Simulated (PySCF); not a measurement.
# C4H6BN: core binding energies at several levels of theory

How much do the core binding energies of C4H6BN (`C#C[B@@H-](C)[N+]#C`) depend on the level of theory, and what does each level cost?

Programs: PySCF 2.14.0, with density-fitted response routines of our own. Each step states its level of theory. These are calculated values for one molecule in the gas phase, unless marked as measured. Atoms count from 0, in the outputs and in this text.

## (1) Starting geometry

12 atoms, charge 0, multiplicity 1; geometry from: PBE0-D3(BJ)/def2-SVP.

Bonds of the start (Å): C0–C1 1.22, C1–B2 1.57, B2–C3 1.62, B2–N4 1.57, N4–C5 1.15, C0–H6 1.07, B2–H7 1.23, C3–H8 1.10, C3–H9 1.10, C3–H10 1.10, C5–H11 1.08.

## (2) Core-electron binding energies: SCAN, X2C

The job: settings as JSON, then the geometry in Å.

```
{"job": {"kind": "xps"}, "charge": 0, "multiplicity": 1}
C      2.381692    -1.064412     0.508840
C      1.304126    -0.708283     0.067461
B     -0.094036    -0.260834    -0.492267
C     -1.380160    -0.745185     0.361156
N     -0.076314     1.311897    -0.463680
C     -0.076506     2.458064    -0.443993
H      3.328116    -1.397239     0.893665
H     -0.204881    -0.486543    -1.695390
H     -2.328393    -0.355138    -0.042230
H     -1.312841    -0.473457     1.426835
H     -1.427677    -1.844019     0.307575
H     -0.070922     3.537990    -0.435329
```

Method: delta-SCF UKS SCAN, pcX-2 on the ionised atom, pcseg-1 elsewhere, spin-free X2C.

On the command line:

```sh
$ OMP_NUM_THREADS=1 python probes_run.py task.json out
```

One launch serves the whole session: the jobs run in the order shown.

The log of the run:

```text
ground state, core basis on atom 0 (C), 145 functions
  cycle   1  E = -235.35883169  |g| = 6.40e-01
  cycle   2  E = -234.79682239  |g| = 1.49e+00
  cycle   3  E = -235.45880615  |g| = 3.20e-01
  cycle   4  E = -235.48009988  |g| = 1.50e-01
  cycle   5  E = -235.48469621  |g| = 5.88e-02
  cycle   6  E = -235.48559814  |g| = 2.09e-02
  cycle   7  E = -235.48569560  |g| = 8.15e-03
  cycle   8  E = -235.48570961  |g| = 1.80e-03
  cycle   9  E = -235.48571045  |g| = 4.55e-04
  E(ground) = -235.49654793 Eh
hole in C 1s of atom 0
  cycle   1  E = -224.27590440  |g| = 1.50e+00
  cycle   2  E = -222.90621285  |g| = 2.06e+00
  cycle   3  E = -224.68019776  |g| = 5.60e-01
  cycle   4  E = -224.74012381  |g| = 4.71e-01
  cycle   5  E = -224.82175052  |g| = 2.62e-01
  cycle   6  E = -224.85298281  |g| = 6.70e-02
  cycle   7  E = -224.85521597  |g| = 2.23e-02
  cycle   8  E = -224.85555582  |g| = 1.54e-02
  cycle   9  E = -224.85576635  |g| = 7.36e-03
  cycle  10  E = -224.85590560  |g| = 5.00e-03
  cycle  11  E = -224.85594964  |g| = 1.73e-03
  cycle  12  E = -224.85595326  |g| = 7.33e-04
  cycle  13  E = -224.85595345  |g| = 2.77e-04
  E(ion) = -224.86621935 Eh   <S^2> = 0.8368   hole on atom = 1.000   binding energy = 289.266 eV
ground state, core basis on atom 1 (C), 145 functions
  cycle   1  E = -235.48532345  |g| = 6.72e-02
  cycle   2  E = -235.48267947  |g| = 1.07e-01
  cycle   3  E = -235.48513640  |g| = 4.58e-02
  cycle   4  E = -235.48559602  |g| = 2.02e-02
  cycle   5  E = -235.48569243  |g| = 2.79e-03
  cycle   6  E = -235.48569466  |g| = 4.15e-04
  E(ground) = -235.49654219 Eh
hole in C 1s of atom 1
  cycle   1  E = -224.28147854  |g| = 1.51e+00
  cycle   2  E = -223.20488184  |g| = 2.00e+00
  cycle   3  E = -224.42997157  |g| = 9.51e-01
  cycle   4  E = -224.77681396  |g| = 3.75e-01
  cycle   5  E = -224.82668386  |g| = 2.40e-01
  cycle   6  E = -224.85116317  |g| = 6.72e-02
  cycle   7  E = -224.85372556  |g| = 2.26e-02
  cycle   8  E = -224.85423070  |g| = 1.17e-02
  cycle   9  E = -224.85450374  |g| = 7.87e-03
  cycle  10  E = -224.85473051  |g| = 4.32e-03
  cycle  11  E = -224.85479028  |g| = 1.98e-03
  cycle  12  E = -224.85479501  |g| = 8.17e-04
  cycle  13  E = -224.85479670  |g| = 4.12e-04
  E(ion) = -224.86418539 Eh   <S^2> = 0.8708   hole on atom = 1.000   binding energy = 289.321 eV
ground state, core basis on atom 2 (B), 145 functions
  cycle   1  E = -235.47464558  |g| = 5.45e-02
  cycle   2  E = -235.47297237  |g| = 8.57e-02
  cycle   3  E = -235.47445903  |g| = 4.36e-02
  cycle   4  E = -235.47491577  |g| = 1.21e-02
  cycle   5  E = -235.47494132  |g| = 6.12e-03
  cycle   6  E = -235.47495265  |g| = 4.97e-04
  E(ground) = -235.48681417 Eh
hole in B 1s of atom 2
  cycle   1  E = -227.89127509  |g| = 1.18e+00
  cycle   2  E = -226.58963189  |g| = 1.91e+00
  cycle   3  E = -227.99371163  |g| = 7.89e-01
  cycle   4  E = -228.20137758  |g| = 4.66e-01
  cycle   5  E = -228.29914059  |g| = 1.05e-01
  cycle   6  E = -228.30511552  |g| = 2.69e-02
  cycle   7  E = -228.30533670  |g| = 2.06e-02
  cycle   8  E = -228.30553189  |g| = 7.95e-03
  cycle   9  E = -228.30556985  |g| = 2.48e-03
  cycle  10  E = -228.30557679  |g| = 1.26e-03
  cycle  11  E = -228.30558011  |g| = 8.42e-04
  cycle  12  E = -228.30558334  |g| = 5.73e-04
  cycle  13  E = -228.30558520  |g| = 3.39e-04
  E(ion) = -228.31922803 Eh   <S^2> = 0.7688   hole on atom = 1.000   binding energy = 195.040 eV
ground state, core basis on atom 3 (C), 145 functions
  cycle   1  E = -235.48101501  |g| = 5.77e-02
  cycle   2  E = -235.48087289  |g| = 2.84e-02
  cycle   3  E = -235.48053772  |g| = 4.57e-02
  cycle   4  E = -235.48104086  |g| = 1.52e-02
  cycle   5  E = -235.48109559  |g| = 1.32e-03
  cycle   6  E = -235.48109649  |g| = 4.55e-04
  E(ground) = -235.49093411 Eh
hole in C 1s of atom 3
  cycle   1  E = -224.28364447  |g| = 1.51e+00
  cycle   2  E = -223.68681955  |g| = 1.75e+00
  cycle   3  E = -224.73201002  |g| = 5.01e-01
  cycle   4  E = -224.65484402  |g| = 6.17e-01
  cycle   5  E = -224.85007722  |g| = 5.75e-02
  cycle   6  E = -224.85103465  |g| = 3.26e-02
  cycle   7  E = -224.85139322  |g| = 2.19e-02
  cycle   8  E = -224.85160899  |g| = 6.90e-03
  cycle   9  E = -224.85163733  |g| = 1.26e-03
  cycle  10  E = -224.85163869  |g| = 6.76e-04
  cycle  11  E = -224.85163933  |g| = 3.52e-04
  E(ion) = -224.86050181 Eh   <S^2> = 0.7675   hole on atom = 1.000   binding energy = 289.269 eV
ground state, core basis on atom 4 (N), 145 functions
  cycle   1  E = -235.49715590  |g| = 7.32e-02
  cycle   2  E = -235.49706803  |g| = 2.48e-02
  cycle   3  E = -235.49678386  |g| = 4.18e-02
  cycle   4  E = -235.49720413  |g| = 1.01e-02
  cycle   5  E = -235.49723074  |g| = 7.45e-04
  cycle   6  E = -235.49723117  |g| = 6.08e-04
  cycle   7  E = -235.49723281  |g| = 1.89e-04
  E(ground) = -235.50578604 Eh
hole in N 1s of atom 4
  cycle   1  E = -219.80053445  |g| = 1.86e+00
  cycle   2  E = -214.63198970  |g| = 2.85e+00
  cycle   3  E = -218.46951254  |g| = 1.74e+00
  cycle   4  E = -220.35185370  |g| = 4.54e-01
  cycle   5  E = -218.12419703  |g| = 1.77e+00
  cycle   6  E = -220.48945913  |g| = 1.79e-01
  cycle   7  E = -219.99535518  |g| = 8.46e-01
  cycle   8  E = -220.50023116  |g| = 1.50e-01
  cycle   9  E = -220.50549733  |g| = 1.14e-01
  cycle  10  E = -220.51136775  |g| = 8.49e-02
  cycle  11  E = -220.51215600  |g| = 8.26e-02
  cycle  12  E = -220.51573546  |g| = 5.54e-02
  cycle  13  E = -220.51289839  |g| = 8.43e-02
  cycle  14  E = -220.51886902  |g| = 1.75e-02
  cycle  15  E = -220.51865149  |g| = 2.53e-02
  cycle  16  E = -220.51919799  |g| = 3.75e-03
  cycle  17  E = -220.51921362  |g| = 3.40e-03
  cycle  18  E = -220.51921741  |g| = 2.78e-03
  cycle  19  E = -220.51922587  |g| = 7.73e-04
  cycle  20  E = -220.51922626  |g| = 9.44e-04
  cycle  21  E = -220.51922784  |g| = 2.89e-04
  E(ion) = -220.52672742 Eh   <S^2> = 1.1940   hole on atom = 1.000   binding energy = 407.601 eV
ground state, core basis on atom 5 (C), 145 functions
  cycle   1  E = -235.48553241  |g| = 5.72e-02
  cycle   2  E = -235.48541033  |g| = 2.69e-02
  cycle   3  E = -235.48470390  |g| = 6.09e-02
  cycle   4  E = -235.48557527  |g| = 3.88e-03
  cycle   5  E = -235.48557860  |g| = 1.90e-03
  cycle   6  E = -235.48557943  |g| = 4.11e-04
  E(ground) = -235.49764636 Eh
hole in C 1s of atom 5
  cycle   1  E = -224.11887145  |g| = 1.49e+00
  cycle   2  E = -215.90607809  |g| = 3.09e+00
  cycle   3  E = -224.05838598  |g| = 9.81e-01
  cycle   4  E = -224.48400702  |g| = 6.99e-01
  cycle   5  E = -224.28422567  |g| = 8.17e-01
  cycle   6  E = -224.67386324  |g| = 2.28e-01
  cycle   7  E = -224.50516238  |g| = 5.21e-01
  cycle   8  E = -224.69744780  |g| = 7.82e-02
  cycle   9  E = -224.70232179  |g| = 1.70e-02
  cycle  10  E = -224.70247792  |g| = 1.34e-02
  cycle  11  E = -224.70262727  |g| = 4.35e-03
  cycle  12  E = -224.70265156  |g| = 4.62e-03
  cycle  13  E = -224.70266530  |g| = 3.88e-03
  cycle  14  E = -224.70267993  |g| = 1.06e-03
  cycle  15  E = -224.70268254  |g| = 6.98e-04
  cycle  16  E = -224.70268305  |g| = 5.35e-04
  cycle  17  E = -224.70268405  |g| = 5.28e-04
  cycle  18  E = -224.70268493  |g| = 2.82e-04
  E(ion) = -224.71357474 Eh   <S^2> = 0.9777   hole on atom = 1.000   binding energy = 293.450 eV
```

Wall time 41 s (1 thread of Arm Neoverse V1, shared host); peak memory 0.56 GiB.

The holes in one table. −ε is the ground-state orbital energy:

```
     hole  stands for                       environment          ΔSCF (eV)  −ε (eV)   ⟨S²⟩
C1s on C0          C0            terminal alkyne carbon             289.27    272.7  0.837
C1s on C1          C1                     alkyne carbon  289.32 (doubtful)    272.5  0.871
B1s on B2          B2         boron bonded to 2 C, N, H             195.04    179.4  0.769
C1s on C3          C3         methyl carbon bonded to B             289.27    272.3  0.768
N1s on N4          N4  donor nitrogen of a Lewis adduct  407.60 (doubtful)    388.9  1.194
C1s on C5          C5             nitrilium-type carbon  293.45 (doubtful)    276.9  0.978
```

Doubtful: the ion did not converge, its hole moved, or its ⟨S²⟩ is well above 0.75. Rows just under that mark are hardly safer.

## (3) X-ray photoelectron lines: B3LYP, X2C

The job, as its differences from that of step 2:

```diff
@@ -1,2 +1,2 @@
-{"job": {"kind": "xps"}, "charge": 0, "multiplicity": 1}
+{"job": {"kind": "xps", "xc": "B3LYP"}, "charge": 0, "multiplicity": 1}
 C      2.381692    -1.064412     0.508840
```

Level: delta-SCF UKS B3LYP, pcX-2 on the ionised atom, pcseg-1 elsewhere, spin-free X2C.

The log of the run:

```text
ground state, core basis on atom 0 (C), 145 functions
  cycle   1  E = -235.52500958  |g| = 5.79e-01
  cycle   2  E = -235.26877190  |g| = 1.14e+00
  cycle   3  E = -235.61531209  |g| = 2.58e-01
  cycle   4  E = -235.62882504  |g| = 8.43e-02
  cycle   5  E = -235.63031692  |g| = 2.70e-02
  cycle   6  E = -235.63048083  |g| = 1.25e-02
  cycle   7  E = -235.63051822  |g| = 2.15e-03
  cycle   8  E = -235.63051885  |g| = 5.55e-04
  cycle   9  E = -235.63051928  |g| = 1.32e-04
  E(ground) = -235.63057844 Eh
hole in C 1s of atom 0
  cycle   1  E = -224.42474141  |g| = 1.51e+00
  cycle   2  E = -223.52211581  |g| = 1.91e+00
  cycle   3  E = -224.85455726  |g| = 5.41e-01
  cycle   4  E = -224.92523310  |g| = 3.72e-01
  cycle   5  E = -224.98391101  |g| = 1.49e-01
  cycle   6  E = -224.99287728  |g| = 4.59e-02
  cycle   7  E = -224.99389739  |g| = 9.91e-03
  cycle   8  E = -224.99397343  |g| = 4.81e-03
  cycle   9  E = -224.99401019  |g| = 2.47e-03
  cycle  10  E = -224.99402854  |g| = 1.10e-03
  cycle  11  E = -224.99403114  |g| = 2.78e-04
  E(ion) = -224.99395887 Eh   <S^2> = 0.7794   hole on atom = 1.000   binding energy = 289.437 eV
ground state, core basis on atom 1 (C), 145 functions
  cycle   1  E = -235.63012114  |g| = 4.48e-02
  cycle   2  E = -235.62976386  |g| = 4.25e-02
  cycle   3  E = -235.62989948  |g| = 3.57e-02
  cycle   4  E = -235.63020468  |g| = 7.38e-03
  cycle   5  E = -235.63021673  |g| = 2.21e-03
  cycle   6  E = -235.63021897  |g| = 1.18e-04
  E(ground) = -235.63030165 Eh
hole in C 1s of atom 1
  cycle   1  E = -224.43132225  |g| = 1.51e+00
  cycle   2  E = -223.47493337  |g| = 1.98e+00
  cycle   3  E = -224.70969937  |g| = 7.93e-01
  cycle   4  E = -224.94341250  |g| = 3.08e-01
  cycle   5  E = -224.98130620  |g| = 1.57e-01
  cycle   6  E = -224.99164798  |g| = 3.42e-02
  cycle   7  E = -224.99228920  |g| = 1.01e-02
  cycle   8  E = -224.99239111  |g| = 4.81e-03
  cycle   9  E = -224.99245323  |g| = 2.92e-03
  cycle  10  E = -224.99248887  |g| = 8.38e-04
  cycle  11  E = -224.99249111  |g| = 2.47e-04
  E(ion) = -224.99244629 Eh   <S^2> = 0.7893   hole on atom = 1.000   binding energy = 289.471 eV
ground state, core basis on atom 2 (B), 145 functions
  cycle   1  E = -235.62166099  |g| = 3.33e-02
  cycle   2  E = -235.62165482  |g| = 1.40e-02
  cycle   3  E = -235.62163639  |g| = 1.68e-02
  cycle   4  E = -235.62169910  |g| = 4.89e-03
  cycle   5  E = -235.62170441  |g| = 6.33e-04
  cycle   6  E = -235.62170487  |g| = 2.95e-04
  E(ground) = -235.62156704 Eh
hole in B 1s of atom 2
  cycle   1  E = -228.02478001  |g| = 1.19e+00
  cycle   2  E = -227.30006035  |g| = 1.59e+00
  cycle   3  E = -228.24367419  |g| = 6.51e-01
  cycle   4  E = -228.38320282  |g| = 3.71e-01
  cycle   5  E = -228.44378797  |g| = 5.90e-02
  cycle   6  E = -228.44539679  |g| = 2.05e-02
  cycle   7  E = -228.44554003  |g| = 1.33e-02
  cycle   8  E = -228.44562608  |g| = 1.38e-03
  cycle   9  E = -228.44562789  |g| = 6.67e-04
  cycle  10  E = -228.44562841  |g| = 2.80e-04
  E(ion) = -228.44540545 Eh   <S^2> = 0.7575   hole on atom = 1.000   binding energy = 195.273 eV
ground state, core basis on atom 3 (C), 145 functions
  cycle   1  E = -235.62604760  |g| = 4.15e-02
  cycle   2  E = -235.62603121  |g| = 1.31e-02
  cycle   3  E = -235.62599772  |g| = 1.76e-02
  cycle   4  E = -235.62606448  |g| = 6.29e-03
  cycle   5  E = -235.62607254  |g| = 2.82e-04
  E(ground) = -235.62597065 Eh
hole in C 1s of atom 3
  cycle   1  E = -224.43231277  |g| = 1.51e+00
  cycle   2  E = -223.97384301  |g| = 1.68e+00
  cycle   3  E = -224.93330718  |g| = 3.63e-01
  cycle   4  E = -224.90228546  |g| = 4.34e-01
  cycle   5  E = -224.99258445  |g| = 3.23e-02
  cycle   6  E = -224.99296009  |g| = 1.62e-02
  cycle   7  E = -224.99307293  |g| = 7.39e-03
  cycle   8  E = -224.99310004  |g| = 1.78e-03
  cycle   9  E = -224.99310235  |g| = 5.21e-04
  cycle  10  E = -224.99310259  |g| = 2.20e-04
  E(ion) = -224.99306229 Eh   <S^2> = 0.7598   hole on atom = 1.000   binding energy = 289.336 eV
ground state, core basis on atom 4 (N), 145 functions
  cycle   1  E = -235.63963562  |g| = 5.69e-02
  cycle   2  E = -235.63904672  |g| = 5.93e-02
  cycle   3  E = -235.63934324  |g| = 4.49e-02
  cycle   4  E = -235.63975653  |g| = 7.21e-03
  cycle   5  E = -235.63976891  |g| = 2.12e-03
  cycle   6  E = -235.63977003  |g| = 1.83e-04
  E(ground) = -235.63980429 Eh
hole in N 1s of atom 4
  cycle   1  E = -219.95149982  |g| = 1.87e+00
  cycle   2  E = -214.86966369  |g| = 2.85e+00
  cycle   3  E = -219.44068037  |g| = 1.32e+00
  cycle   4  E = -220.55284986  |g| = 4.14e-01
  cycle   5  E = -220.52572143  |g| = 4.50e-01
  cycle   6  E = -220.62547033  |g| = 2.20e-01
  cycle   7  E = -220.64693786  |g| = 7.62e-02
  cycle   8  E = -220.65119630  |g| = 2.15e-02
  cycle   9  E = -220.65134737  |g| = 2.15e-02
  cycle  10  E = -220.65173164  |g| = 1.23e-02
  cycle  11  E = -220.65193712  |g| = 1.34e-02
  cycle  12  E = -220.65174574  |g| = 1.32e-02
  cycle  13  E = -220.65134326  |g| = 1.42e-02
  cycle  14  E = -220.65075765  |g| = 1.74e-02
  cycle  15  E = -220.65087471  |g| = 1.57e-02
  cycle  16  E = -220.65098244  |g| = 5.35e-03
  cycle  17  E = -220.65100845  |g| = 4.52e-04
  cycle  18  E = -220.65098870  |g| = 4.46e-03
  cycle  19  E = -220.65100359  |g| = 1.90e-03
  cycle  20  E = -220.65100675  |g| = 2.63e-04
  E(ion) = -220.65112071 Eh   <S^2> = 0.7813   hole on atom = 1.000   binding energy = 407.863 eV
ground state, core basis on atom 5 (C), 145 functions
  cycle   1  E = -235.63048911  |g| = 5.96e-02
  cycle   2  E = -235.62855753  |g| = 1.05e-01
  cycle   3  E = -235.63072392  |g| = 2.47e-02
  cycle   4  E = -235.63082259  |g| = 1.16e-02
  cycle   5  E = -235.63085852  |g| = 1.13e-03
  cycle   6  E = -235.63085844  |g| = 1.66e-04
  E(ground) = -235.63113009 Eh
hole in C 1s of atom 5
  cycle   1  E = -224.26232926  |g| = 1.50e+00
  cycle   2  E = -218.03414053  |g| = 2.90e+00
  cycle   3  E = -224.21981466  |g| = 9.84e-01
  cycle   4  E = -224.63274734  |g| = 6.63e-01
  cycle   5  E = -224.66717394  |g| = 5.29e-01
  cycle   6  E = -224.82773797  |g| = 9.53e-02
  cycle   7  E = -224.82708064  |g| = 9.46e-02
  cycle   8  E = -224.83163377  |g| = 1.85e-02
  cycle   9  E = -224.83197038  |g| = 5.28e-03
  cycle  10  E = -224.83203543  |g| = 4.13e-03
  cycle  11  E = -224.83208891  |g| = 3.13e-03
  cycle  12  E = -224.83211706  |g| = 3.04e-03
  cycle  13  E = -224.83212900  |g| = 1.55e-03
  cycle  14  E = -224.83213386  |g| = 4.90e-04
  E(ion) = -224.83239072 Eh   <S^2> = 0.8863   hole on atom = 1.000   binding energy = 293.849 eV
```

Wall time 42 s (1 thread of Arm Neoverse V1, shared host); peak memory 0.61 GiB.

Binding energies by hole, beside the orbital energy of the ground state; the difference holds orbital relaxation and, for a density functional, its self-interaction error:

```
     hole  stands for                       environment          ΔSCF (eV)  −ε (eV)   ⟨S²⟩
C1s on C0          C0            terminal alkyne carbon             289.44    276.0  0.779
C1s on C1          C1                     alkyne carbon             289.47    275.8  0.789
B1s on B2          B2         boron bonded to 2 C, N, H             195.27    183.0  0.758
C1s on C3          C3         methyl carbon bonded to B             289.34    275.7  0.760
N1s on N4          N4  donor nitrogen of a Lewis adduct             407.86    392.7  0.781
C1s on C5          C5             nitrilium-type carbon  293.85 (doubtful)    280.4  0.886
```

Doubtful: the ion did not converge, its hole moved, or its ⟨S²⟩ is well above 0.75.

(Part 1 of 4 ends here.)
